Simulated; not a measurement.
# HOs2: a trial structure relaxed, part 2 of 2

Aim: relax HOs2 from this start, beta-cristobalite type (Fd-3m, No. 227), and see where it ends.

DFT PBE, scalar-relativistic, plane waves, PAW. The steps go on from the part before.

## Step 4: Full relaxation

Input file input.yaml:

```yaml
crystal:
  lattice:
    - [0.0, 3.8348376468, 3.8348376468]
    - [3.8348376468, 0.0, 3.8348376468]
    - [3.8348376468, 3.8348376468, 0.0]
  atoms:
    - { symbol: H, position: [0.0, 0.0, 0.0] }
    - { symbol: H, position: [0.25, 0.25, 0.25] }
    - { symbol: Os, position: [0.125, 0.125, 0.125] }
    - { symbol: Os, position: [0.625, 0.125, 0.125] }
    - { symbol: Os, position: [0.125, 0.125, 0.625] }
    - { symbol: Os, position: [0.125, 0.625, 0.125] }
basis:
  ecutwfc: 420
kpoints:
  mp_grid: { grid: [8, 8, 8] }
hamiltonian:
  xc: pbe
scf:
  occupations: { method: gaussian, width: 0.1 }
output:
  forces: true
  stress: true
  eigenvalues: true
relax:
  adjacent_minimum: "off"
  f_tol: 0.01
  max_steps: 80
  cell: { stress_tol: 0.05 }
```

Command:

```bash
$ dft run input.yaml --threads 1 --pin off --max-ram 2560MiB --backend cpu --events-out ev --progress --plain --runs-dir out
```

Output:

```text
Warning: RAYON_NUM_THREADS=1 ignored (pool sized by the plan → 1); use --threads N
Engine: dft, x86_64-unknown-linux-gnu
Pseudopotentials: kind: paw
Pseudopotential: H, paw, valence charge 1, recommended cutoff 420 eV (normal), H.paw
Pseudopotential: Os, paw, valence charge 16, recommended cutoff 420 eV (normal), Os.paw
Functional definition: PBE
  parameter kappa = 0.804
  parameter beta = 0.06672455060314922
  exchange = pbe_x(kappa = kappa, mu = beta*pi^2/3)
  correlation = pbe_c(beta = beta)
Crystal: 6 atoms, lattice volume = 112.790 Å³
Basis set: ecut = 420 eV, 2229 PW (Γ), exchange–correlation on 80×80×80 points (8 copies of the dense FFT grid, shifted against one another)
Bands: 40, of which v1, the nominal top of the filled ones, is band 33 counted from 1 (32 counted from 0)
Symmetry: 48 space group operations
Space group: Fd-3m (ITA 227), of the structure as read, at distance tolerance 4.8e-5 Å
k-points: 29 of 512
Non-local potential: H, projectors of the file, l = 0: 2, l = 1: 1
Non-local potential: Os, projectors of the file, l = 0: 3, l = 1: 2, l = 2: 2, l = 3: 1
PAW form: soft (Blöchl's): semilocal exchange-correlation on the pseudo side does not see the compensation charge
PAW one-centre angular grid: H, 110 points (default); XC on 64 Gauss nodes
PAW one-centre angular grid: Os, 590 points (default); XC on 64 Gauss nodes
Initial density: superposition of atomic densities (neutral atoms: chi_scale 0, normalization atom), corrected by the library's trained network
Initial wavefunctions: pseudopotential atomic-orbital guess
Functional: x = pbe(κ = 0.804, μ = 0.2195149727645171), c = pbe(β = 0.06672455060314922)
SCF iter   1: F=—  HF=-45557.030656 eV  |F-HF|=—  |Δ(HF+E_count)|=         —  Δρ=3.97e-2  dr2=9.54e-1  ethr=1.77e-3  ⟨swp⟩=6.3  Hψ=4370  notcnv=0
preconditioner: auto → LDOS  [metal: Δε(μ)=0.016 eV  Ē_g=4.623 eV  σ=0.100 eV  W_gap=0.09  n_scr=26 (ndim 8)  ℏωp=20.4 eV  f_vac=0.156  D(μ)=9.20/eV (n_scr^D=112)  β→1.0]
SCF iter   2: F=—  HF=-45556.961308 eV  |F-HF|=—  |Δ(HF+E_count)|=   6.93e-2  Δρ=3.51e-2  dr2=7.55e-1  ethr=1.45e-3  ⟨swp⟩=2.3  Hψ=2511  notcnv=0  defer=29
SCF iter   3: F=—  HF=-45556.758187 eV  |F-HF|=—  |Δ(HF+E_count)|=   2.03e-1  Δρ=3.54e-3  dr2=8.46e-3  ethr=1.14e-3  ⟨swp⟩=2.2  Hψ=1934  notcnv=0  defer=26
SCF iter   4: F=—  HF=-45556.756741 eV  |F-HF|=—  |Δ(HF+E_count)|=   1.45e-3  Δρ=5.06e-4  dr2=9.79e-5  ethr=1.28e-5  ⟨swp⟩=2.1  Hψ=2089  notcnv=0  defer=18
SCF iter   5: F=—  HF=-45556.757008 eV  |F-HF|=—  |Δ(HF+E_count)|=   2.67e-4  Δρ=1.04e-4  dr2=6.80e-6  ethr=1.48e-7  ⟨swp⟩=2.3  Hψ=1868  notcnv=0  defer=18
SCF iter   6: F=—  HF=-45556.757011 eV  |F-HF|=—  |Δ(HF+E_count)|=   2.74e-6  Δρ=2.81e-5  dr2=3.74e-7  ethr=1.03e-8  ⟨swp⟩=2.9  Hψ=2274  notcnv=0  defer=18
SCF iter   7: F=-45556.757011 eV  HF=-45556.757011 eV  |F-HF|=4.82e-9  |Δ(HF+E_count)|=   1.43e-9  Δρ=3.49e-6  dr2=5.32e-9  ethr=1.52e-10  ⟨swp⟩=8.6  Hψ=4602  notcnv=0
SCF 1 converged in 7 iterations: F = -45556.757011 eV  dr2 = 5.32e-9
relax step   1: F+E_penalty+E_count = -45556.75701087 eV  Δ(F+E_penalty+E_count) = +0.000e0 eV  max|allowed force component| = 7.469e-19 eV/Å  Δτ_max = 0.0000 Å  P = +0.629 GPa  Ω = 112.790 Å³  (7 SCF iters, dr2 threshold 1.00e-7 eV, accepted)
Crystal: 6 atoms, lattice volume = 113.694 Å³
Initial density: handed on by an earlier stage of this run
Initial wavefunctions: those handed on with the density
iter 1 solved again at ethr=1.31e-6 eV; its pass at ethr=3.10e-3 eV (dr2=8.64e-4 eV) is discarded
SCF iter   1: F=—  HF=-45556.757485 eV  |F-HF|=—  |Δ(HF+E_count)|=         —  Δρ=8.25e-4  dr2=8.77e-4  ethr=1.31e-6  ⟨swp⟩=2.0  Hψ=4833  notcnv=0
preconditioner: auto → LDOS  [metal: Δε(μ)=0.011 eV  Ē_g=4.490 eV  σ=0.100 eV  W_gap=0.06  n_scr=26 (ndim 8)  ℏωp=20.3 eV  f_vac=0.162  D(μ)=11.98/eV (n_scr^D=168)  β→1.0]
SCF iter   2: F=—  HF=-45556.757199 eV  |F-HF|=—  |Δ(HF+E_count)|=   2.86e-4  Δρ=8.28e-4  dr2=3.51e-4  ethr=1.31e-6  ⟨swp⟩=2.6  Hψ=2094  notcnv=0
SCF iter   3: F=—  HF=-45556.757188 eV  |F-HF|=—  |Δ(HF+E_count)|=   1.13e-5  Δρ=1.85e-4  dr2=3.06e-5  ethr=5.32e-7  ⟨swp⟩=2.7  Hψ=2022  notcnv=0
SCF iter   4: F=—  HF=-45556.757190 eV  |F-HF|=—  |Δ(HF+E_count)|=   2.55e-6  Δρ=3.72e-5  dr2=1.09e-6  ethr=4.64e-8  ⟨swp⟩=2.2  Hψ=1664  notcnv=0
SCF iter   5: F=-45556.757191 eV  HF=-45556.757191 eV  |F-HF|=1.82e-9  |Δ(HF+E_count)|=   7.24e-7  Δρ=5.02e-6  dr2=2.22e-8  ethr=9.09e-10  ⟨swp⟩=6.9  Hψ=4485  notcnv=0
SCF 2 converged in 5 iterations: F = -45556.757191 eV  dr2 = 2.22e-8
relax step   2: F+E_penalty+E_count = -45556.75719098 eV  Δ(F+E_penalty+E_count) = -1.801e-4 eV  max|allowed force component| = 4.144e-18 eV/Å  Δτ_max = 0.0000 Å  P = -0.387 GPa  Ω = 113.694 Å³  energy of the carried Pulay correction = -4.804e-4 eV  (5 SCF iters, dr2 threshold 6.00e-7 eV, accepted)
Crystal: 6 atoms, lattice volume = 113.348 Å³
iter 1 solved again at ethr=1.82e-7 eV; its pass at ethr=3.10e-3 eV (dr2=1.20e-4 eV) is discarded
SCF iter   1: F=—  HF=-45556.757842 eV  |F-HF|=—  |Δ(HF+E_count)|=         —  Δρ=3.12e-4  dr2=1.24e-4  ethr=1.82e-7  ⟨swp⟩=2.0  Hψ=4780  notcnv=0
preconditioner: auto → LDOS  [metal: Δε(μ)=0.010 eV  Ē_g=4.510 eV  σ=0.100 eV  W_gap=0.06  n_scr=26 (ndim 8)  ℏωp=20.3 eV  f_vac=0.161  D(μ)=11.87/eV (n_scr^D=168)  β→1.0]
SCF iter   2: F=—  HF=-45556.757798 eV  |F-HF|=—  |Δ(HF+E_count)|=   4.36e-5  Δρ=3.11e-4  dr2=4.96e-5  ethr=1.82e-7  ⟨swp⟩=2.9  Hψ=2257  notcnv=0
SCF iter   3: F=—  HF=-45556.757797 eV  |F-HF|=—  |Δ(HF+E_count)|=   1.16e-6  Δρ=6.96e-5  dr2=4.30e-6  ethr=7.51e-8  ⟨swp⟩=2.2  Hψ=1755  notcnv=0
SCF iter   4: F=-45556.757797 eV  HF=-45556.757797 eV  |F-HF|=4.28e-8  |Δ(HF+E_count)|=   2.87e-7  Δρ=1.38e-5  dr2=1.48e-7  ethr=5.67e-10  ⟨swp⟩=3.7  Hψ=4653  notcnv=0
SCF 3 converged in 4 iterations: F = -45556.757797 eV  dr2 = 1.48e-7
relax step   3: F+E_penalty+E_count = -45556.75779728 eV  Δ(F+E_penalty+E_count) = -6.063e-4 eV  max|allowed force component| = 3.566e-18 eV/Å  Δτ_max = 0.0000 Å  P = -0.004 GPa  Ω = 113.348 Å³  energy of the carried Pulay correction = -2.969e-4 eV  (4 SCF iters, dr2 threshold 3.74e-7 eV, accepted)
Initial wavefunctions: pseudopotential atomic-orbital guess (no wavefunctions were taken with the density)
iter 1 solved again at ethr=3.55e-7 eV; its pass at ethr=3.10e-3 eV (dr2=2.35e-4 eV) is discarded
SCF iter   1: F=—  HF=-45556.755839 eV  |F-HF|=—  |Δ(HF+E_count)|=         —  Δρ=2.09e-4  dr2=1.69e-6  ethr=3.55e-7  ⟨swp⟩=3.6  Hψ=7464  notcnv=0
preconditioner: auto → LDOS  [metal: Δε(μ)=0.010 eV  Ē_g=4.509 eV  σ=0.100 eV  W_gap=0.06  n_scr=26 (ndim 8)  ℏωp=20.3 eV  f_vac=0.161  D(μ)=11.88/eV (n_scr^D=168)  β→1.0]
SCF iter   2: F=—  HF=-45556.758054 eV  |F-HF|=—  |Δ(HF+E_count)|=   2.21e-3  Δρ=1.23e-5  dr2=2.60e-7  ethr=2.56e-9  ⟨swp⟩=3.2  Hψ=2057  notcnv=0
SCF iter   3: F=—  HF=-45556.758054 eV  |F-HF|=—  |Δ(HF+E_count)|=   2.38e-7  Δρ=5.23e-6  dr2=2.83e-8  ethr=3.95e-10  ⟨swp⟩=2.1  Hψ=1601  notcnv=0
SCF iter   4: F=—  HF=-45556.758055 eV  |F-HF|=—  |Δ(HF+E_count)|=   1.81e-7  Δρ=4.67e-6  dr2=1.64e-8  ethr=4.29e-11  ⟨swp⟩=3.0  Hψ=2384  notcnv=0
SCF iter   5: F=—  HF=-45556.758055 eV  |F-HF|=—  |Δ(HF+E_count)|=   1.82e-9  Δρ=6.05e-7  dr2=3.86e-10  ethr=2.49e-11  ⟨swp⟩=2.1  Hψ=1582  notcnv=0
SCF iter   6: F=-45556.758055 eV  HF=-45556.758055 eV  |F-HF|=1.16e-10  |Δ(HF+E_count)|=   1.39e-9  Δρ=1.21e-7  dr2=8.79e-12  ethr=1.00e-12  ⟨swp⟩=5.4  Hψ=4389  notcnv=0
SCF 4 converged in 6 iterations: F = -45556.758055 eV  dr2 = 8.79e-12
relax step   4: F+E_penalty+E_count = -45556.75805458 eV  Δ(F+E_penalty+E_count) = -2.573e-4 eV  max|allowed force component| = 4.120e-18 eV/Å  Δτ_max = 0.0000 Å  P = -0.004 GPa  Ω = 113.348 Å³  stress off target by 4.17e-3 GPa  SCF on the basis re-selected at this cell (its energy is not comparable with the rows above)  (6 SCF iters)
basis re-selected at this cell: Δ(F+E_penalty+E_count) = -2.573e-4 eV, ΔP = +0.000 GPa vs the last step (what re-selecting the basis moved, of the pressure what is left beyond the Pulay correction that the steps carried, after the strain that the cell walked since its last selection, with what the two solves' SCF thresholds leave and, on support functions, any second-order correction that the steps lacked; it is no measure of the basis error at this ecutwfc). This SCF's stress stands 4.17e-3 GPa from its target on what of the cell is left free (relax.cell.stress_tol is 5.00e-2 GPa) and its largest allowed force component is 4.12e-18 eV/Å (relax.f_tol is 1.00e-2 eV/Å): within both
SCF converged after 6 iterations
Free energy (F): -45556.758055 eV
Harris-Foulkes:  -45556.758055 eV  (|F-HF|=1.16e-10)
Internal energy: -45556.698635 eV  (E = F + TS)
E sigma→0 (E₀):  -45556.728345 eV
Entropy (-TS):   -0.059420 eV (-9.903 meV/atom)
Fermi energy:    10.108272 eV
--- Per-component energies (eV) ---
  E_band       = -1217.215334
  E_kinetic    = 2271.828164
  E_local      = -7937.800267  (includes V_loc(G=0)·N_el)
  E_nonlocal   = -1.717435
  E_hartree    = 3217.988455
  E_xc         = -1075.041031
  E_vxc        = -1145.882995  (∫ρ·V_xc dr)
  E_paw        = -36048.556626  (= ΣΔE_a)
  E_vpaw       = -839.616776  (= ΣTr[D̂ρ^β])
  E_aug_tail   = -0.002950  (compensation charges beyond the density's cutoff)
  E_ewald      = -5983.396946
  E_smearing   = -0.059420  (= −TS)
  E_closure    = 0.000000  (closes the sum)
  Σ components = -45556.758055   (vs F -45556.758055, Δ=0.00e0)
--- Forces (eV/Å), atoms counted from 1 ---
  atom   1  H      0.00000000     0.00000000     0.00000000
  atom   2  H     -0.00000000    -0.00000000    -0.00000000
  atom   3  Os     0.00000000     0.00000000     0.00000000
  atom   4  Os    -0.00000000     0.00000000     0.00000000
  atom   5  Os    -0.00000000     0.00000000    -0.00000000
  atom   6  Os    -0.00000000     0.00000000     0.00000000
  max |Σ_I F_I| component: 4.34e-19 eV/Å
--- Stress (GPa, compression-positive) ---
       -0.004169       0.000000       0.000000
        0.000000      -0.004169       0.000000
        0.000000       0.000000      -0.004169
  P = ⅓ Tr σ = -0.0042 GPa (-0.042 kbar)
--- Band table (eV; the first three rows and the last of 29) ---
  k-point 0: bands = ["-75.8879", "-75.8197", "-75.8197", "-75.8197", "-36.2694", "-35.5402", "-35.5402", "-35.5402", "-35.2613", "-35.2613", "-35.0513", "-35.0513", "-35.0513", "-34.9679", "-34.9679", "-34.9679", "-3.2227", "4.3301", "4.7921", "4.7921", "4.7921", "5.6620", "6.5714", "6.5714", "7.4785", "7.4785", "7.4785", "10.2259", "10.2259", "10.2259", "10.6123", "10.6123", "10.6123", "10.8276", "10.8276", "13.1840", "13.1840", "13.1840", "13.2242", "13.2242"]
  k-point 1: bands = ["-75.8860", "-75.8216", "-75.8197", "-75.8197", "-36.2451", "-35.5443", "-35.5321", "-35.5321", "-35.2567", "-35.2567", "-35.0750", "-35.0551", "-35.0551", "-34.9775", "-34.9775", "-34.9679", "-3.0847", "3.6959", "4.8999", "4.8999", "5.1591", "5.7785", "6.6300", "6.6300", "7.4792", "7.5652", "7.5652", "10.1978", "10.1978", "10.2738", "10.4136", "10.4136", "10.6028", "10.7272", "10.7272", "12.1950", "12.1950", "12.7627", "13.1839", "14.0411"]
  k-point 2: bands = ["-75.8808", "-75.8269", "-75.8197", "-75.8197", "-36.1805", "-35.5582", "-35.5120", "-35.5120", "-35.2415", "-35.2415", "-35.1346", "-35.0715", "-35.0715", "-34.9983", "-34.9983", "-34.9679", "-2.7057", "2.7224", "5.1793", "5.1793", "5.4630", "6.1198", "6.8173", "6.8173", "7.5036", "7.8339", "7.8339", "9.7244", "9.7244", "10.0554", "10.1242", "10.1242", "10.5799", "10.6068", "10.6068", "11.2000", "11.2000", "12.1402", "13.1837", "14.5896"]
  k-point 28: bands = ["-75.8539", "-75.8539", "-75.8197", "-75.8197", "-35.8449", "-35.8449", "-35.4149", "-35.4149", "-35.2299", "-35.2299", "-35.1667", "-35.1667", "-35.0684", "-35.0684", "-35.0338", "-35.0338", "-0.4748", "-0.4748", "6.1961", "6.1961", "6.8625", "6.8625", "7.2586", "7.2586", "8.1217", "8.1217", "8.3463", "8.3463", "8.6253", "8.6253", "9.3984", "9.3984", "9.6739", "9.6739", "10.3847", "10.3847", "10.9690", "10.9690", "12.1796", "12.1796"]
--- Relaxed structure (3 steps of the walk, 3 accepted, 1 SCFs on fresh bases) ---
  F+E_penalty+E_count = -45556.75805458 eV   max|allowed force component| = 4.120e-18 eV/Å   (the final SCF, on the basis selected at the relaxed cell)
  cell:  # Å, volume = 113.3478 Å³
    - [3.5667604230269127e-34, 3.84114766240556, 3.84114766240556]
    - [3.84114766240556, 1.9028029935344466e-34, 3.84114766240556]
    - [3.84114766240556, 3.84114766240556, 6.289599853105493e-35]
  atoms:
    - { symbol: H, position: [-6.425967250339226e-35, 4.543087185992087e-35, 3.5630072928666544e-35] }
    - { symbol: H, position: [0.25000000000000006, 0.25000000000000006, 0.25000000000000006] }
    - { symbol: Os, position: [0.12500000000000003, 0.12500000000000003, 0.12500000000000003] }
    - { symbol: Os, position: [0.625, 0.12500000000000003, 0.125] }
    - { symbol: Os, position: [0.12500000000000003, 0.12500000000000003, 0.625] }
    - { symbol: Os, position: [0.12500000000000003, 0.625, 0.125] }
```

Run time: 27 s. Hardware: 1 thread of Intel Xeon at 2.70GHz, shared host; peak memory 0.45 GiB.

Relaxation path:

```csv
step,E - E(step 1) (eV/cell),largest force component (eV/Å),pressure (GPa),volume (Å³)
1,0.0000,0.0000,0.63,112.79
2,-0.0002,0.0000,-0.39,113.69
3,-0.0008,0.0000,0.00,113.35
4,-0.0010,0.0000,0.00,113.35
```

Step 1 is the start. Step 4 repeats the geometry before it on a plane-wave basis chosen anew for that cell, so its energy need not be comparable with the rows above.

Lengths and angles in the start's conventional setting:

|  | before | after | change |
| --- | --- | --- | --- |
| a (Å) | 7.670 | 7.682 | +0.2 % |
| b (Å) | 7.670 | 7.682 | +0.2 % |
| c (Å) | 7.670 | 7.682 | +0.2 % |
| volume (Å³/atom) | 18.80 | 18.89 | +0.5 % |
| shortest distance (Å) | 1.661 | 1.663 | +0.2 % |
| space group (0.01 Å) | Fd-3m | Fd-3m | same |

Forces and stress were held to the start's 48 operations: a distortion of lower symmetry was not tested.

## Step 5: Changed: ecutwfc 29.4 Ry

Input file input.yaml:

```yaml
crystal:
  lattice:
    - [0.0, 3.8411476624, 3.8411476624]
    - [3.8411476624, 0.0, 3.8411476624]
    - [3.8411476624, 3.8411476624, 0.0]
  atoms:
    - { symbol: H, position: [0.0, 0.0, 0.0] }
    - { symbol: H, position: [0.25, 0.25, 0.25] }
    - { symbol: Os, position: [0.125, 0.125, 0.125] }
    - { symbol: Os, position: [0.625, 0.125, 0.125] }
    - { symbol: Os, position: [0.125, 0.125, 0.625] }
    - { symbol: Os, position: [0.125, 0.625, 0.125] }
basis:
  ecutwfc: "29.4 Ry"
kpoints:
  mp_grid: { grid: [8, 8, 8] }
hamiltonian:
  xc: pbe
scf:
  occupations: { method: gaussian, width: 0.1 }
output:
  forces: true
  eigenvalues: true
  stress: true
```

Command:

```bash
$ dft run input.yaml --threads 1 --pin off --max-ram 2560MiB --backend cpu --events-out ev --progress --plain --runs-dir out
```

Output, shortened:

```text
Warning: basis.ecutwfc = 400.00737781602356 eV is below the records' recommended 420 eV, and the density's cutoff is lower with it unless basis.ecutrho_ratio is high enough to keep the records' density cutoff: compare with a run at a higher cutoff
Warning: RAYON_NUM_THREADS=1 ignored (pool sized by the plan → 1); use --threads N
[...]
[... 4 set-up lines as earlier in the session ...]
[...]
Crystal: 6 atoms, lattice volume = 113.348 Å³
Basis set: ecut = 400.00737781602356 eV, 2085 PW (Γ), exchange–correlation on 72×72×72 points (8 copies of the dense FFT grid, shifted against one another)
Bands: 40, of which v1, the nominal top of the filled ones, is band 33 counted from 1 (32 counted from 0)
[... 2 set-up lines as earlier in the session ...]
k-points: 29 of 512
[...]
SCF iter   1: F=—  HF=-45557.021618 eV  |F-HF|=—  |Δ(HF+E_count)|=         —  Δρ=3.93e-2  dr2=9.38e-1  ethr=1.77e-3  ⟨swp⟩=6.2  Hψ=4336  notcnv=0
[...]
SCF iter   7: F=-45556.753505 eV  HF=-45556.753505 eV  |F-HF|=6.21e-9  |Δ(HF+E_count)|=   5.02e-9  Δρ=3.25e-6  dr2=7.56e-9  ethr=1.52e-10  ⟨swp⟩=8.4  Hψ=4450  notcnv=0
[...]
SCF converged after 7 iterations
Free energy (F): -45556.753505 eV
[...]
E sigma→0 (E₀):  -45556.723795 eV
Entropy (-TS):   -0.059420 eV (-9.903 meV/atom)
Fermi energy:    10.108273 eV
[...]
--- Forces (eV/Å), atoms counted from 1 ---
  atom   1  H     -0.00000000    -0.00000000     0.00000000
  atom   2  H     -0.00000000     0.00000000     0.00000000
  atom   3  Os     0.00000000    -0.00000000     0.00000000
  atom   4  Os     0.00000000    -0.00000000     0.00000000
  atom   5  Os     0.00000000    -0.00000000    -0.00000000
  atom   6  Os     0.00000000    -0.00000000    -0.00000000
[...]
--- Stress (GPa, compression-positive) ---
        0.004811       0.000000      -0.000000
       -0.000000       0.004811       0.000000
       -0.000000       0.000000       0.004811
  P = ⅓ Tr σ = 0.0048 GPa (0.048 kbar)
--- Band table (eV; the first three rows and the last of 29) ---
[...]
```

It took 5.3 s on 1 thread of Intel Xeon at 2.70GHz, shared host; peak memory 0.41 GiB.

| run | ending | energy change | pressure (GPa) | gap (eV) | force (eV/Å) | cycles | time |
| --- | --- | --- | --- | --- | --- | --- | --- |
| step 4 | converged | 0 | 0.0 | 0.00 | 0.00 | - | 27 s |
| variant | converged | +0.8 meV/atom | 0.0 | 0.00 | 0.00 | 7 | 5.3 s |

Changing the cutoff moves the energy by +0.8 meV/atom. The lower cutoff gives the higher energy: the smaller basis describes the state less well. The log warns that the cutoff is under what these potentials recommend, so the shift is basis error.

## Step 6: Results

This closing draws on all 2 parts. Changes of volume or cell count from the first structure of part 1.

Formation energies count from the elements, computed with the same settings in runs not shown here.

```
                          quantity                                                                      value
               cell (conventional)  a = 7.682 Å, b = 7.682 Å, c = 7.682 Å, α = 90.00°, β = 90.00°, γ = 90.00°
                       space group                                                            Fd-3m (No. 227)
                            volume                                                              18.89 Å³/atom
                   gap on the mesh                                                               none (metal)
formation energy from the elements                                                             +2.201 eV/atom
```

**Reading.** The space group stayed Fd-3m, and from the first guess the volume went from 14.68 to 18.89 Å³/atom. The formation energy of +2.20 eV/atom is positive, so the elements lie lower than this structure; another structure of the compound can lie lower. The runs treat Os without spin-orbit coupling.
